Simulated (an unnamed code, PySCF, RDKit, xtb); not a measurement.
**Isomers of C2H11NOSi2, a sample narrowed down**

Which of a sample of isomers of C2H11NOSi2 is the most stable in the gas at 298.15 K, and what are its properties? The sample is small against all isomers, and the most stable one of this formula need not be in it.

Plan: many cheap relaxations first (GFN2-xTB), then density-functional screening, relaxation at PBE0-D3(BJ)/def2-SVP, vibrations (at GFN2-xTB) and a final energy. The numbers are computed, not measured.

**1. Candidates**

Isomers were taken from a list of plausible structures; this is a sample, not all of them. That gives 14 candidates.

```tsv
label	SMILES	spin
c026	CCO[SiH2]N[SiH3]	singlet
c055	CN[SiH2]C[SiH2]O	singlet
c174	C[SiH2]CN[SiH2]O	singlet
c192	CN[SiH2][SiH2]OC	singlet
c260	CCO[SiH2][SiH2]N	singlet
c358	COC[SiH2][SiH2]N	singlet
c385	NCC[SiH2]O[SiH3]	singlet
c454	CCN[SiH2]O[SiH3]	singlet
c514	CNC[SiH2][SiH2]O	singlet
c577	C[Si@H](N)OC[SiH3]	singlet
c741	CN(C)[SiH2]O[SiH3]	singlet
c864	NCC[SiH2][SiH2]O	singlet
c943	CO[SiH2][Si@H](C)N	singlet
c996	CCN([SiH3])[SiH2]O	singlet
```

Candidates are built by distance geometry, with a force field where one applies, in up to four conformers (letters a to d).

**2. Cheap relaxation of all starts**

All 53 starts are relaxed the same way. One of them, c943d (taken from a list of plausible isomers, embedded by distance geometry and MMFF94), in full:

File start.xyz:

```xyz
17
c943d
C      1.009808    -0.065634     2.942273
C      1.506724    -2.159134    -1.894484
N      0.264836     0.186584    -3.086969
O      0.745335    -0.624132     1.632981
Si     0.824626     0.424493     0.295684
Si     0.345668    -0.768224    -1.660356
H      0.958199    -0.859310     3.674566
H      0.336065     0.740919     3.162724
H      2.086706     0.309498     2.911203
H      2.195538     0.972696     0.176271
H     -0.122697     1.507930     0.488328
H     -1.066557    -1.316986    -1.602143
H      1.514845    -2.827446    -0.992143
H      1.330155    -2.732392    -2.765718
H      2.559348    -1.749258    -1.982617
H     -0.485697     0.862359    -2.987681
H      0.006301    -0.356383    -3.863535
```

Run with:

```bash
xtb start.xyz --gfn 2 --opt
```

Output, cut to the lines that bear on the results:

```text
* xtb version 6.7.1
[...]
          :  # basis functions                  47          :
[...]
          :  # electrons                        38          :
[...]
          :  Hamiltonian                  GFN2-xTB          :
[...]
          :  net charge                          0          :
          :  unpaired electrons                  0          :
[...]
   *** convergence criteria satisfied after 13 iterations ***
[...]
   *** GEOMETRY OPTIMIZATION CONVERGED AFTER 13 ITERATIONS ***
[...]
   *** convergence criteria satisfied after 3 iterations ***
[...]
         ::                     SUMMARY                     ::
         :::::::::::::::::::::::::::::::::::::::::::::::::::::
         :: total energy             -20.383827907291 Eh    ::
         :: gradient norm              0.000860630394 Eh/a0 ::
         :: HOMO-LUMO gap              4.583462220666 eV    ::
         ::.................................................::
         :: SCC energy               -20.605855193634 Eh    ::
         :: -> isotropic ES            0.054454600818 Eh    ::
         :: -> anisotropic ES          0.004892423978 Eh    ::
         :: -> anisotropic XC         -0.001266508860 Eh    ::
         :: -> dispersion             -0.010854581588 Eh    ::
         :: repulsion energy           0.222027286343 Eh    ::
         :: add. restraining           0.000000000000 Eh    ::
         :: total charge              -0.000000000000 e     ::
         :::::::::::::::::::::::::::::::::::::::::::::::::::::
[...]
        19        2.0000           -0.3515984              -9.5675 (HOMO)
        20                         -0.1831593              -4.9840 (LUMO)
[...]
          | TOTAL ENERGY              -20.383827907291 Eh   |
          | GRADIENT NORM               0.000860630394 Eh/α |
          | HOMO-LUMO GAP               4.583462220666 eV   |
           -------------------------------------------------
[...]
```

**3. The minima found**

53 of the 53 relaxations converged; 1 ended on a minimum already found. 52 distinct structures remain, the lowest 22 here:

```tsv
label	start	SMILES after	spin	energy (kcal/mol)
c454d	drawn	CCN[SiH2]O[SiH3]	singlet	0.0
c454a	drawn	CCN[SiH2]O[SiH3]	singlet	0.2
c454b	drawn	CCN[SiH2]O[SiH3]	singlet	0.8
c741b	drawn	CN(C)[SiH2]O[SiH3]	singlet	0.9
c454c	drawn	CCN[SiH2]O[SiH3]	singlet	1.0
c741a	drawn	CN(C)[SiH2]O[SiH3]	singlet	2.5
c996a	drawn	CCN([SiH3])[SiH2]O	singlet	20.9
c996c	drawn	CCN([SiH3])[SiH2]O	singlet	21.6
c996b	drawn	CCN([SiH3])[SiH2]O	singlet	21.6
c026b	drawn	CCO[SiH2]N[SiH3]	singlet	22.5
c026d	drawn	CCO[SiH2]N[SiH3]	singlet	23.0
c026a	drawn	CCO[SiH2]N[SiH3]	singlet	23.8
c026c	drawn	CCO[SiH2]N[SiH3]	singlet	24.1
c385b	drawn	NCC[SiH2]O[SiH3]	singlet	26.7
c385c	drawn	NCC[SiH2]O[SiH3]	singlet	27.2
c385a	drawn	NCC[SiH2]O[SiH3]	singlet	27.8
c385d	drawn	NCC[SiH2]O[SiH3]	singlet	28.2
c055d	drawn	CN[SiH2]C[SiH2]O	singlet	48.4
c174a	drawn	C[SiH2]CN[SiH2]O	singlet	49.6
c174d	drawn	C[SiH2]CN[SiH2]O	singlet	49.8
c174c	drawn	C[SiH2]CN[SiH2]O	singlet	49.8
c055c	drawn	CN[SiH2]C[SiH2]O	singlet	50.0
```

**4. Second filter: single points**

A choice of the minima (the low ones first, few conformers of a pattern, up to a cap) and the lowest that fell apart get a single point at r2SCAN-D4/def2-SVP on the tight-binding geometry, and one at HF/STO-3G for comparison. The lowest singlets are also tried as triplets at the same geometry (label ending in t). Within 30 kcal/mol but not screened, among others: c454b, c454c, c996b, c026a, c026c, c385a, c385d. The first, c454d:

File input.yaml:

```yaml
crystal:
  periodic: [false, false, false]
  atoms:
    - {symbol: C, position_ang: [0.982334, 0.937867, 1.857761]}
    - {symbol: C, position_ang: [1.311575, 0.415947, 0.460277]}
    - {symbol: "N", position_ang: [0.258656, -0.390877, -0.112625]}
    - {symbol: O, position_ang: [-0.523548, 1.337670, -2.037628]}
    - {symbol: Si, position_ang: [-1.080251, 0.238163, -0.986264]}
    - {symbol: Si, position_ang: [0.530762, 2.072655, -3.014230]}
    - {symbol: H, position_ang: [0.087802, 1.554831, 1.822141]}
    - {symbol: H, position_ang: [1.806662, 1.532593, 2.243390]}
    - {symbol: H, position_ang: [0.803293, 0.108406, 2.539814]}
    - {symbol: H, position_ang: [1.482146, 1.256768, -0.214843]}
    - {symbol: H, position_ang: [2.230852, -0.181024, 0.500820]}
    - {symbol: H, position_ang: [0.098792, -1.226453, 0.429798]}
    - {symbol: H, position_ang: [-2.080823, 1.005043, -0.236418]}
    - {symbol: H, position_ang: [-1.630227, -0.896461, -1.720558]}
    - {symbol: H, position_ang: [1.701950, 1.220293, -3.219796]}
    - {symbol: H, position_ang: [0.907078, 3.318093, -2.341205]}
    - {symbol: H, position_ang: [-0.194701, 2.310350, -4.259670]}
basis:
  gaussian: {orbitals: def2-SVP}
hamiltonian: {xc: {name: r2SCAN}, dispersion: d4}
scf: {lower_state_search: off}
```

Run with:

```bash
dft run input.yaml --threads 4 --pin off --max-ram 7830MiB --events-out events.jsonl --progress --plain --runs-dir runs
```

Output, cut to the lines that bear on the results:

```text
Warning: RAYON_NUM_THREADS=4 ignored (pool sized by the plan → 4); use --threads N
Functional definition: r2SCAN
  name "r2SCAN"
[...]
1661 factors; their error is unknown
[...]
mean field -21533.95989046 eV, -791.3584297321 hartree, gradient 8.9e-6 eV, S^2 0.000000; 0 other end points of the search recorded, 0 dependent functions left out
reference -21533.95990389 eV, -791.3584302257 hartree; 33, 33 occupied and 114, 114 virtual orbitals, 1661 factors
Total energy: -21534.06804943 eV, -791.3624045011 hartree
Checks for a lower state left out: stability, starts, cluster_reference, orbital_swaps, neighbouring_geometries, increment
```

Wall time 2.2 s (4 threads of Arm Neoverse V1, shared host); peak memory 0.2 GiB.

Relative energies in kcal/mol, each column from its lowest structure that stays in one piece:

```tsv
label	SMILES	spin	GFN2-xTB	HF/STO-3G	r2SCAN-D4/def2-SVP
c454a	CCN[SiH2]O[SiH3]	singlet	0.2	2.8	0.0
c454d	CCN[SiH2]O[SiH3]	singlet	0.0	3.8	0.4
c741a	CN(C)[SiH2]O[SiH3]	singlet	2.5	4.9	4.9
c741b	CN(C)[SiH2]O[SiH3]	singlet	0.9	7.0	7.7
c996c	CCN([SiH3])[SiH2]O	singlet	21.6	4.7	9.1
c996a	CCN([SiH3])[SiH2]O	singlet	20.9	5.8	10.6
c026d	CCO[SiH2]N[SiH3]	singlet	23.0	1.0	11.3
c026b	CCO[SiH2]N[SiH3]	singlet	22.5	0.0	13.1
c385c	NCC[SiH2]O[SiH3]	singlet	27.2	16.1	13.3
c385b	NCC[SiH2]O[SiH3]	singlet	26.7	16.9	15.7
c454at	CCN[SiH2]O[SiH3]	triplet	–	–	141.0
c741at	CN(C)[SiH2]O[SiH3]	triplet	–	–	141.1
```

Measured from c454a, GFN2-xTB misplaces c385c by 14 kcal/mol against r2SCAN-D4/def2-SVP, so minima dropped on its energies alone could hide the lowest isomer.

(Part 1 of 4 ends here.)
